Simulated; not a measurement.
# B2Pt3: a trial structure relaxed, part 4 of 4

The task: take a trial cell of B2Pt3 to zero force and stress.

DFT PBE, scalar-relativistic, plane waves, PAW. The steps go on from the part before.

**5. Final relaxation**

The end of the coarse run is made exact in the group found at a tolerance of 0.06 Å and reduced to its primitive cell.

input.yaml reads:

```yaml
crystal:
  lattice:
    - [5.2126392054, 0.0, 0.0]
    - [-2.6063196027, 4.5142779727, 0.0]
    - [0.0, 0.0, 3.0608132739]
  atoms:
    - { symbol: B, position: [0.0, 0.0, 0.2466691024] }
    - { symbol: B, position: [0.0, 0.0, 0.7533308976] }
    - { symbol: Pt, position: [0.5, 0.5, 0.0] }
    - { symbol: Pt, position: [0.5, 0.0, 0.0] }
    - { symbol: Pt, position: [0.0, 0.5, 0.0] }
basis:
  ecutwfc: 420
kpoints:
  mp_grid: { grid: [12, 12, 12] }
hamiltonian:
  xc: pbe
scf:
  occupations: { method: gaussian, width: 0.1 }
output:
  forces: true
  stress: true
  eigenvalues: true
relax:
  adjacent_minimum: "off"
  f_tol: 0.01
  max_steps: 80
  cell: { stress_tol: 0.05 }
```

Started as:

```
dft run input.yaml --threads 1 --pin off --max-ram 2560MiB --backend cpu --events-out ev --progress --plain --runs-dir out
```

Output:

```text
Warning: RAYON_NUM_THREADS=1 ignored (pool sized by the plan → 1); use --threads N
Engine: dft, x86_64-unknown-linux-gnu
Pseudopotentials: kind: paw
Pseudopotential: B, paw, valence charge 3, recommended cutoff 420 eV (normal), B.paw
Pseudopotential: Pt, paw, valence charge 18, recommended cutoff 420 eV (normal), Pt.paw
Functional definition: PBE
  parameter kappa = 0.804
  parameter beta = 0.06672455060314922
  exchange = pbe_x(kappa = kappa, mu = beta*pi^2/3)
  correlation = pbe_c(beta = beta)
Crystal: 5 atoms, lattice volume = 72.025 Å³
Basis set: ecut = 420 eV, 1397 PW (Γ), exchange–correlation on 72×72×48 points (8 copies of the dense FFT grid, shifted against one another)
Bands: 36, of which v1, the nominal top of the filled ones, is band 30 counted from 1 (29 counted from 0)
Symmetry: 24 space group operations
Space group: P6/mmm (ITA 191), of the structure as read, at distance tolerance 4.2e-5 Å
k-points: 133 of 1728
Non-local potential: B, projectors of the file, l = 0: 2, l = 1: 2, l = 2: 1
Non-local potential: Pt, projectors of the file, l = 0: 3, l = 1: 2, l = 2: 2, l = 3: 1
PAW form: soft (Blöchl's): semilocal exchange-correlation on the pseudo side does not see the compensation charge
PAW one-centre angular grid: B, 110 points (default); XC on 64 Gauss nodes
PAW one-centre angular grid: Pt, 590 points (default); XC on 64 Gauss nodes
Initial density: superposition of atomic densities (neutral atoms: chi_scale 0, normalization atom), corrected by the library's trained network
Initial wavefunctions: pseudopotential atomic-orbital guess
Functional: x = pbe(κ = 0.804, μ = 0.2195149727645171), c = pbe(β = 0.06672455060314922)
SCF iter   1: F=—  HF=-37877.840226 eV  |F-HF|=—  |Δ(HF+E_count)|=         —  Δρ=1.07e-2  dr2=4.17e-2  ethr=1.77e-3  ⟨swp⟩=5.3  Hψ=17306  notcnv=0  defer=2
preconditioner: auto → Kerker (q_TF=auto, 2.646 Å⁻¹)  [metal: Δε(μ)=0.008 eV  Ē_g=6.847 eV  σ=0.100 eV  W_gap=0.04  n_scr=26 (ndim 8)  ℏωp=26.3 eV  f_vac=0.000  D(μ)=3.47/eV (n_scr^D=32)]
SCF iter   2: F=—  HF=-37877.836830 eV  |F-HF|=—  |Δ(HF+E_count)|=   3.40e-3  Δρ=5.82e-3  dr2=1.55e-2  ethr=6.95e-5  ⟨swp⟩=1.3  Hψ=5945  notcnv=0  defer=2
SCF iter   3: F=—  HF=-37877.834276 eV  |F-HF|=—  |Δ(HF+E_count)|=   2.55e-3  Δρ=7.09e-4  dr2=5.30e-4  ethr=2.58e-5  ⟨swp⟩=2.4  Hψ=6622  notcnv=0  defer=4
SCF iter   4: F=—  HF=-37877.834164 eV  |F-HF|=—  |Δ(HF+E_count)|=   1.12e-4  Δρ=1.71e-4  dr2=2.98e-5  ethr=8.83e-7  ⟨swp⟩=2.3  Hψ=6662  notcnv=0  defer=6
SCF iter   5: F=—  HF=-37877.834174 eV  |F-HF|=—  |Δ(HF+E_count)|=   1.03e-5  Δρ=5.31e-5  dr2=2.33e-6  ethr=4.96e-8  ⟨swp⟩=2.2  Hψ=6464  notcnv=0  defer=7
SCF iter   6: F=—  HF=-37877.834174 eV  |F-HF|=—  |Δ(HF+E_count)|=   3.62e-7  Δρ=1.53e-5  dr2=2.27e-7  ethr=3.88e-9  ⟨swp⟩=2.3  Hψ=6858  notcnv=0  defer=7
SCF iter   7: F=-37877.834174 eV  HF=-37877.834174 eV  |F-HF|=6.48e-10  |Δ(HF+E_count)|=   1.48e-9  Δρ=3.34e-6  dr2=6.75e-9  ethr=1.67e-10  ⟨swp⟩=7.9  Hψ=17977  notcnv=0
SCF 1 converged in 7 iterations: F = -37877.834174 eV  dr2 = 6.75e-9
relax step   1: F+E_penalty+E_count = -37877.83417389 eV  Δ(F+E_penalty+E_count) = +0.000e0 eV  max|allowed force component| = 7.878e-2 eV/Å  Δτ_max = 0.0000 Å  P = -0.190 GPa  Ω = 72.025 Å³  (7 SCF iters, dr2 threshold 1.00e-7 eV, accepted)
Crystal: 5 atoms, lattice volume = 71.905 Å³
Initial density: handed on by an earlier stage of this run
Initial wavefunctions: those handed on with the density
iter 1 solved again at ethr=3.38e-7 eV; its pass at ethr=3.10e-3 eV (dr2=2.03e-4 eV) is discarded
SCF iter   1: F=—  HF=-37877.834383 eV  |F-HF|=—  |Δ(HF+E_count)|=         —  Δρ=3.48e-4  dr2=2.20e-4  ethr=3.38e-7  ⟨swp⟩=2.7  Hψ=19633  notcnv=0
preconditioner: auto → Kerker (q_TF=auto, 2.647 Å⁻¹)  [metal: Δε(μ)=0.009 eV  Ē_g=6.873 eV  σ=0.100 eV  W_gap=0.05  n_scr=26 (ndim 8)  ℏωp=26.3 eV  f_vac=0.000  D(μ)=3.45/eV (n_scr^D=32)]
SCF iter   2: F=—  HF=-37877.834372 eV  |F-HF|=—  |Δ(HF+E_count)|=   1.17e-5  Δρ=2.12e-4  dr2=9.09e-5  ethr=3.38e-7  ⟨swp⟩=1.0  Hψ=4788  notcnv=0
SCF iter   3: F=—  HF=-37877.834351 eV  |F-HF|=—  |Δ(HF+E_count)|=   2.08e-5  Δρ=3.17e-5  dr2=2.32e-6  ethr=1.52e-7  ⟨swp⟩=1.9  Hψ=5987  notcnv=0
iter 4 did not close the SCF: its close was put off for the readings that it lacked (scf_convergence_deferred on its scf_iter line)
SCF iter   4: F=-37877.834350 eV  HF=-37877.834350 eV  |F-HF|=3.79e-8  |Δ(HF+E_count)|=   6.37e-7  Δρ=9.84e-6  dr2=8.76e-8  ethr=3.87e-9  ⟨swp⟩=2.0  Hψ=6299  notcnv=0
iter 5 did not close the SCF: its close was put off for the readings that it lacked (scf_convergence_deferred on its scf_iter line)
SCF iter   5: F=-37877.834350 eV  HF=-37877.834350 eV  |F-HF|=3.78e-10  |Δ(HF+E_count)|=   1.40e-8  Δρ=2.14e-6  dr2=4.19e-9  ethr=1.46e-10  ⟨swp⟩=2.2  Hψ=6453  notcnv=0
SCF iter   6: F=-37877.834350 eV  HF=-37877.834350 eV  |F-HF|=4.37e-11  |Δ(HF+E_count)|=  7.28e-12  Δρ=5.92e-7  dr2=2.71e-10  ethr=6.99e-12  ⟨swp⟩=1.4  Hψ=12343  notcnv=0
SCF 2 converged in 6 iterations: F = -37877.834350 eV  dr2 = 2.71e-10
relax step   2: F+E_penalty+E_count = -37877.83435023 eV  Δ(F+E_penalty+E_count) = -1.763e-4 eV  max|allowed force component| = 2.058e-2 eV/Å  Δτ_max = 0.0005 Å  P = +0.089 GPa  Ω = 71.905 Å³  energy of the carried Pulay correction = +8.323e-5 eV  (6 SCF iters, dr2 threshold 3.88e-7 eV, accepted)
Crystal: 5 atoms, lattice volume = 71.936 Å³
iter 1 solved again at ethr=1.00e-8 eV; its pass at ethr=3.10e-3 eV (dr2=6.03e-6 eV) is discarded
SCF iter   1: F=—  HF=-37877.834340 eV  |F-HF|=—  |Δ(HF+E_count)|=         —  Δρ=6.85e-5  dr2=6.12e-6  ethr=1.00e-8  ⟨swp⟩=2.8  Hψ=19738  notcnv=0
preconditioner: auto → Kerker (q_TF=auto, 2.647 Å⁻¹)  [metal: Δε(μ)=0.008 eV  Ē_g=6.872 eV  σ=0.100 eV  W_gap=0.05  n_scr=26 (ndim 8)  ℏωp=26.3 eV  f_vac=0.000  D(μ)=3.44/eV (n_scr^D=32)]
SCF iter   2: F=—  HF=-37877.834355 eV  |F-HF|=—  |Δ(HF+E_count)|=   1.48e-5  Δρ=4.05e-5  dr2=2.47e-6  ethr=1.00e-8  ⟨swp⟩=1.0  Hψ=4788  notcnv=0
SCF iter   3: F=—  HF=-37877.834354 eV  |F-HF|=—  |Δ(HF+E_count)|=   5.00e-7  Δρ=6.66e-6  dr2=9.45e-8  ethr=4.12e-9  ⟨swp⟩=1.5  Hψ=5142  notcnv=0
iter 4 did not close the SCF: its close was put off for the readings that it lacked (scf_convergence_deferred on its scf_iter line)
SCF iter   4: F=-37877.834354 eV  HF=-37877.834354 eV  |F-HF|=4.99e-9  |Δ(HF+E_count)|=   2.89e-8  Δρ=2.34e-6  dr2=7.57e-9  ethr=1.58e-10  ⟨swp⟩=2.0  Hψ=5998  notcnv=0
iter 5 did not close the SCF: its close was put off for the readings that it lacked (scf_convergence_deferred on its scf_iter line)
SCF iter   5: F=-37877.834354 eV  HF=-37877.834354 eV  |F-HF|=1.89e-10  |Δ(HF+E_count)|=   2.04e-9  Δρ=6.49e-7  dr2=4.02e-10  ethr=1.26e-11  ⟨swp⟩=2.0  Hψ=6803  notcnv=0
SCF iter   6: F=-37877.834354 eV  HF=-37877.834354 eV  |F-HF|=7.28e-12  |Δ(HF+E_count)|=  7.28e-11  Δρ=1.82e-7  dr2=2.87e-11  ethr=1.00e-12  ⟨swp⟩=1.5  Hψ=12137  notcnv=0
SCF 3 converged in 6 iterations: F = -37877.834354 eV  dr2 = 2.87e-11
relax step   3: F+E_penalty+E_count = -37877.83435430 eV  Δ(F+E_penalty+E_count) = -4.067e-6 eV  max|allowed force component| = 2.194e-3 eV/Å  Δτ_max = 0.0001 Å  P = +0.005 GPa  Ω = 71.936 Å³  energy of the carried Pulay correction = +6.143e-5 eV  (6 SCF iters, dr2 threshold 5.79e-8 eV, accepted)
Initial wavefunctions: pseudopotential atomic-orbital guess (no wavefunctions were taken with the density)
iter 1 solved again at ethr=7.91e-8 eV; its pass at ethr=3.10e-3 eV (dr2=4.74e-5 eV) is discarded
SCF iter   1: F=—  HF=-37877.834268 eV  |F-HF|=—  |Δ(HF+E_count)|=         —  Δρ=4.44e-6  dr2=2.30e-9  ethr=7.91e-8  ⟨swp⟩=3.2  Hψ=28139  notcnv=0
eigensolver tolerance schedule: the retry pair's looser diagonalisation over-reported the residual by 20627.73 of it (diagonalisation noise at 1.11 of the residual, at the tolerance the schedule requests for it); recorded, not acted on — ethr = c·dr2/N_el stays at c = 1.0e-1
SCF iter   2: F=—  HF=-37877.834284 eV  |F-HF|=—  |Δ(HF+E_count)|=   1.59e-5  Δρ=2.22e-6  dr2=5.84e-10  ethr=3.83e-12  ⟨swp⟩=3.1  Hψ=10996  notcnv=0
iter 3 did not close the SCF: its close was put off for the readings that it lacked (scf_convergence_deferred on its scf_iter line)
SCF iter   3: F=-37877.834284 eV  HF=-37877.834284 eV  |F-HF|=1.46e-11  |Δ(HF+E_count)|=  7.79e-10  Δρ=4.28e-7  dr2=3.66e-11  ethr=1.00e-12  ⟨swp⟩=2.0  Hψ=8704  notcnv=0
iter 4 did not close the SCF: its close was put off for the readings that it lacked (scf_convergence_deferred on its scf_iter line)
SCF iter   4: F=-37877.834284 eV  HF=-37877.834284 eV  |F-HF|=7.28e-12  |Δ(HF+E_count)|=  4.37e-11  Δρ=1.20e-7  dr2=6.19e-12  ethr=1.00e-12  ⟨swp⟩=1.0  Hψ=4788  notcnv=0
iter 5 did not close the SCF: its close was put off for the readings that it lacked (scf_convergence_deferred on its scf_iter line)
SCF iter   5: F=-37877.834284 eV  HF=-37877.834284 eV  |F-HF|=2.91e-11  |Δ(HF+E_count)|=  7.28e-12  Δρ=1.80e-8  dr2=3.55e-13  ethr=1.00e-12  ⟨swp⟩=1.0  Hψ=4788  notcnv=0
iter 6 did not close the SCF: its close was put off for the readings that it lacked (scf_convergence_deferred on its scf_iter line)
SCF iter   6: F=-37877.834284 eV  HF=-37877.834284 eV  |F-HF|=1.46e-11  |Δ(HF+E_count)|=    0.00e0  Δρ=7.36e-9  dr2=4.20e-14  ethr=1.00e-12  ⟨swp⟩=1.0  Hψ=4788  notcnv=0
SCF iter   7: F=-37877.834284 eV  HF=-37877.834284 eV  |F-HF|=7.28e-12  |Δ(HF+E_count)|=  1.46e-11  Δρ=2.49e-9  dr2=4.01e-15  ethr=1.00e-12  ⟨swp⟩=1.7  Hψ=11318  notcnv=0
SCF 4 converged in 7 iterations: F = -37877.834284 eV  dr2 = 4.01e-15
relax step   4: F+E_penalty+E_count = -37877.83428389 eV  Δ(F+E_penalty+E_count) = +7.041e-5 eV  max|allowed force component| = 2.198e-3 eV/Å  Δτ_max = 0.0000 Å  P = +0.005 GPa  Ω = 71.936 Å³  stress off target by 3.11e-2 GPa  SCF on the basis re-selected at this cell (its energy is not comparable with the rows above)  (7 SCF iters)
basis re-selected at this cell: Δ(F+E_penalty+E_count) = +7.041e-5 eV, ΔP = -0.000 GPa vs the last step (what re-selecting the basis moved, of the pressure what is left beyond the Pulay correction that the steps carried, after the strain that the cell walked since its last selection, with what the two solves' SCF thresholds leave and, on support functions, any second-order correction that the steps lacked; it is no measure of the basis error at this ecutwfc). This SCF's stress stands 3.11e-2 GPa from its target on what of the cell is left free (relax.cell.stress_tol is 5.00e-2 GPa) and its largest allowed force component is 2.20e-3 eV/Å (relax.f_tol is 1.00e-2 eV/Å): within both
SCF converged after 7 iterations
Free energy (F): -37877.834284 eV
Harris-Foulkes:  -37877.834284 eV  (|F-HF|=7.28e-12)
Internal energy: -37877.817077 eV  (E = F + TS)
E sigma→0 (E₀):  -37877.825680 eV
Entropy (-TS):   -0.017207 eV (-3.441 meV/atom)
Fermi energy:    15.437129 eV
--- Per-component energies (eV) ---
  E_band       = -717.167669
  E_kinetic    = 2002.773519
  E_local      = -6310.967487  (includes V_loc(G=0)·N_el)
  E_nonlocal   = 628.507285
  E_hartree    = 2407.202089
  E_xc         = -845.306286
  E_vxc        = -978.770276  (∫ρ·V_xc dr)
  E_paw        = -28520.517522  (= ΣΔE_a)
  E_vpaw       = -873.115482  (= ΣTr[D̂ρ^β])
  E_aug_tail   = 0.000599  (compensation charges beyond the density's cutoff)
  E_ewald      = -7239.509273
  E_smearing   = -0.017207  (= −TS)
  E_closure    = 0.000000  (closes the sum)
  Σ components = -37877.834284   (vs F -37877.834284, Δ=0.00e0)
--- Forces (eV/Å), atoms counted from 1 ---
  atom   1  B      0.00000000     0.00000000     0.00219767
  atom   2  B     -0.00000000    -0.00000000    -0.00219767
  atom   3  Pt    -0.00000000    -0.00000000     0.00000000
  atom   4  Pt     0.00000000     0.00000000     0.00000000
  atom   5  Pt     0.00000000     0.00000000     0.00000000
  max |Σ_I F_I| component: 1.16e-18 eV/Å
--- Stress (GPa, compression-positive) ---
        0.022542      -0.000000       0.000000
       -0.000000       0.022542       0.000000
        0.000000       0.000000      -0.031101
  P = ⅓ Tr σ = 0.0047 GPa (0.047 kbar)
--- Band table (eV; the first three rows and the last of 133) ---
  k-point 0: bands = ["-82.3928", "-82.3518", "-82.3518", "-37.1256", "-36.8329", "-36.8329", "-36.4991", "-36.4662", "-36.4662", "-36.4049", "-36.3380", "-36.3380", "4.2230", "8.2359", "10.1737", "10.1737", "10.4858", "11.7831", "11.7831", "12.0376", "12.1950", "12.3962", "12.3962", "13.1283", "13.1283", "14.3755", "14.3755", "14.6960", "15.1065", "15.5268", "15.5268", "16.6799", "17.1634", "21.4997", "21.4997", "21.8093"]
  k-point 1: bands = ["-82.3926", "-82.3517", "-82.3517", "-37.1250", "-36.8324", "-36.8324", "-36.4988", "-36.4658", "-36.4658", "-36.4104", "-36.3431", "-36.3431", "4.3028", "8.2787", "10.1973", "10.1973", "10.4633", "11.7338", "11.7338", "12.0034", "12.0163", "12.5654", "12.5654", "13.1951", "13.1951", "14.3851", "14.3851", "14.7055", "15.0487", "15.4807", "15.4807", "16.9483", "17.1656", "21.4975", "21.4975", "21.9010"]
  k-point 2: bands = ["-82.3922", "-82.3512", "-82.3512", "-37.1235", "-36.8311", "-36.8311", "-36.4978", "-36.4649", "-36.4649", "-36.4253", "-36.3569", "-36.3569", "4.5361", "8.3906", "10.2512", "10.2588", "10.2588", "11.5599", "11.5897", "11.5897", "12.1546", "13.0637", "13.0637", "13.4115", "13.4115", "14.4122", "14.4122", "14.7345", "14.8948", "15.3577", "15.3577", "17.1716", "17.6087", "21.4864", "21.4864", "21.9530"]
  k-point 132: bands = ["-82.3700", "-82.3700", "-82.3495", "-36.8683", "-36.8683", "-36.7279", "-36.5858", "-36.5858", "-36.5622", "-36.4500", "-36.4500", "-36.4135", "7.0935", "7.6973", "10.6270", "10.6270", "11.3987", "11.4833", "11.4833", "11.5465", "11.5465", "12.5089", "12.5089", "13.1287", "14.1843", "14.1843", "14.2795", "15.0199", "15.7055", "16.6508", "16.6508", "16.6976", "16.6976", "20.6395", "20.9732", "20.9732"]
--- Relaxed structure (3 steps of the walk, 3 accepted, 1 SCFs on fresh bases) ---
  F+E_penalty+E_count = -37877.83428389 eV   max|allowed force component| = 2.198e-3 eV/Å   (the final SCF, on the basis selected at the relaxed cell)
  cell:  # Å, volume = 71.9364 Å³
    - [5.211363480031434, 0.0, 0.0]
    - [-2.605681740015717, 4.513173162061698, 0.0]
    - [0.0, 0.0, 3.058546406648269]
  atoms:
    - { symbol: B, position: [3.9416199700635715e-37, 7.4021551800041995e-37, 0.2468789669758889] }
    - { symbol: B, position: [1.5807074361035076e-37, 2.6803301120840726e-37, 0.7531210330241112] }
    - { symbol: Pt, position: [0.49999999999999994, 0.49999999999999994, -1.7711014613838974e-21] }
    - { symbol: Pt, position: [0.49999999999999994, -6.346688400116174e-37, -1.7711014613838974e-21] }
    - { symbol: Pt, position: [0.0, 0.49999999999999994, -1.7711014613838974e-21] }
```

Wall time 42 s (1 thread of Intel Xeon Platinum 8488C (Sapphire Rapids), shared host); peak memory 0.57 GiB.

The steps of the relaxation:

| step | energy from step 1 (eV/cell) | largest force component (eV/Å) | pressure (GPa) | volume (Å³) |
| --- | --- | --- | --- | --- |
| 1 | 0.0000 | 0.0788 | -0.19 | 72.02 |
| 2 | -0.0002 | 0.0206 | 0.09 | 71.90 |
| 3 | -0.0002 | 0.0022 | 0.00 | 71.94 |
| 4 | -0.0001 | 0.0022 | 0.00 | 71.94 |

Step 1 is the start. Step 4 repeats the geometry before it on a plane-wave basis chosen anew for that cell, so its energy need not be comparable with the rows above.

|  | before | after | change |
| --- | --- | --- | --- |
| a (Å) | 5.213 | 5.211 | 0.0 % |
| b (Å) | 5.213 | 5.211 | 0.0 % |
| c (Å) | 3.061 | 3.059 | -0.1 % |
| volume (Å³/atom) | 14.40 | 14.39 | -0.1 % |
| shortest distance (Å) | 1.510 | 1.510 | 0.0 % |
| space group (0.01 Å) | P6/mmm | P6/mmm | same |

Forces and stress were held to the start's 24 operations: a distortion of lower symmetry was not tested.

**6. Changing settings: hubbard.sites [{species: Pt, l: d, u_eff: 1.0}], hubbard.double_counting fll, occupations.method tetrahedron_uncorrected, width left out**

input.yaml: that of step 5 with these lines changed.

```diff
@@ -17,8 +17,9 @@
   xc: pbe
+  hubbard: { sites: [{ species: Pt, l: d, u_eff: 1.0 }], double_counting: fll }
 scf:
-  occupations: { method: gaussian, width: 0.1 }
+  occupations: { method: tetrahedron_uncorrected }
 output:
   forces: true
+  eigenvalues: true
   stress: true
-  eigenvalues: true
 relax:
```

Started as:

```
dft run input.yaml --threads 1 --pin off --max-ram 2560MiB --backend cpu --events-out ev --progress --plain --runs-dir out
```

Output (excerpt; [...] marks lines left out):

```text
Warning: relax: with tetrahedron occupations the Hellmann–Feynman forces and the energy need not agree along the walk (scf.occupations.method in the input reference, under Limitations); prefer a smearing scheme for the relaxation and re-run the relaxed geometry with tetrahedron [...]
Warning: RAYON_NUM_THREADS=1 ignored (pool sized by the plan → 1); use --threads N
B: projections on atomic orbitals take those of the free atom [He] 2s2 2p1, of charge +0.00 (hamiltonian.pseudopotentials.projection_atoms); the dataset's partial waves leave at most 3.0e-9 of an orbital's norm unspanned inside its sphere
[...]
  F+E_penalty+E_count = -37876.36033299 eV   max|allowed force component| = 1.519e-4 eV/Å   (the final SCF, on the basis selected at the relaxed cell)
  cell:  # Å, volume = 72.2353 Å³
    - [5.2141700538019355, 0.0, 0.0]
    - [-2.6070850269009678, 4.515603726244549, 0.0]
    - [0.0, 0.0, 3.06795185702405]
  atoms:
    - { symbol: B, position: [-5.419913128918616e-37, -8.332632472800226e-38, 0.24692471781825356] }
    - { symbol: B, position: [1.6033585844124955e-36, 2.1387090013520583e-36, 0.7530752821817465] }
    - { symbol: Pt, position: [0.5, 0.5, 0.0] }
    - { symbol: Pt, position: [0.5, -2.222035326080061e-37, 0.0] }
    - { symbol: Pt, position: [0.0, 0.5, 0.0] }
```

Wall time 62 s (1 thread of Intel Xeon Platinum 8488C (Sapphire Rapids), shared host); peak memory 0.8 GiB.

```
    run     ending                                                energy change  pressure (GPa)  gap (eV)  force (eV/Å)  cycles  time
 step 5  converged                                                            0             0.0      0.00          0.00       -  42 s
variant  converged  +293.1 meV/atom (σ→0) (U changed: no physical gain or loss)             0.0      0.00          0.00      21  62 s
```

Changing the Hubbard U and smearing moves the energy by +293.1 meV/atom (σ→0 values), and the final volume goes from 71.94 to 72.24 Å³. The U term adds an energy of its own, so the shift says nothing about which run is better. Cost: 62 s against 42 s.

**7. What came out**

The summary covers parts 1 to 4. Changes of volume or cell count from the first structure of part 1.

| quantity | value |
| --- | --- |
| symmetry at the end (tolerance 0.05 Å) | space group P6/mmm (No. 191) |
| conventional cell | a = 5.211 Å, b = 5.211 Å, c = 3.059 Å, α = 90.00°, β = 90.00°, γ = 120.00° |
| volume | 14.39 Å³/atom |
| energy over the elements | +0.61 eV/atom |
| gap on the mesh | none (metal) |

The symmetry goes from space group P-6m2 (No. 187) to space group P6/mmm (No. 191), and the volume per atom shrinks by 1.5 % from the first guess. The formation energy is positive, so the separate elements lie lower. No finished test with a distortion of lower symmetry is shown, so the end may be a saddle point. Spin-orbit coupling is left out for Pt. Where forces pass 15 eV/Å atoms stand far too close, the PAW spheres overlap strongly and those numbers are rough.
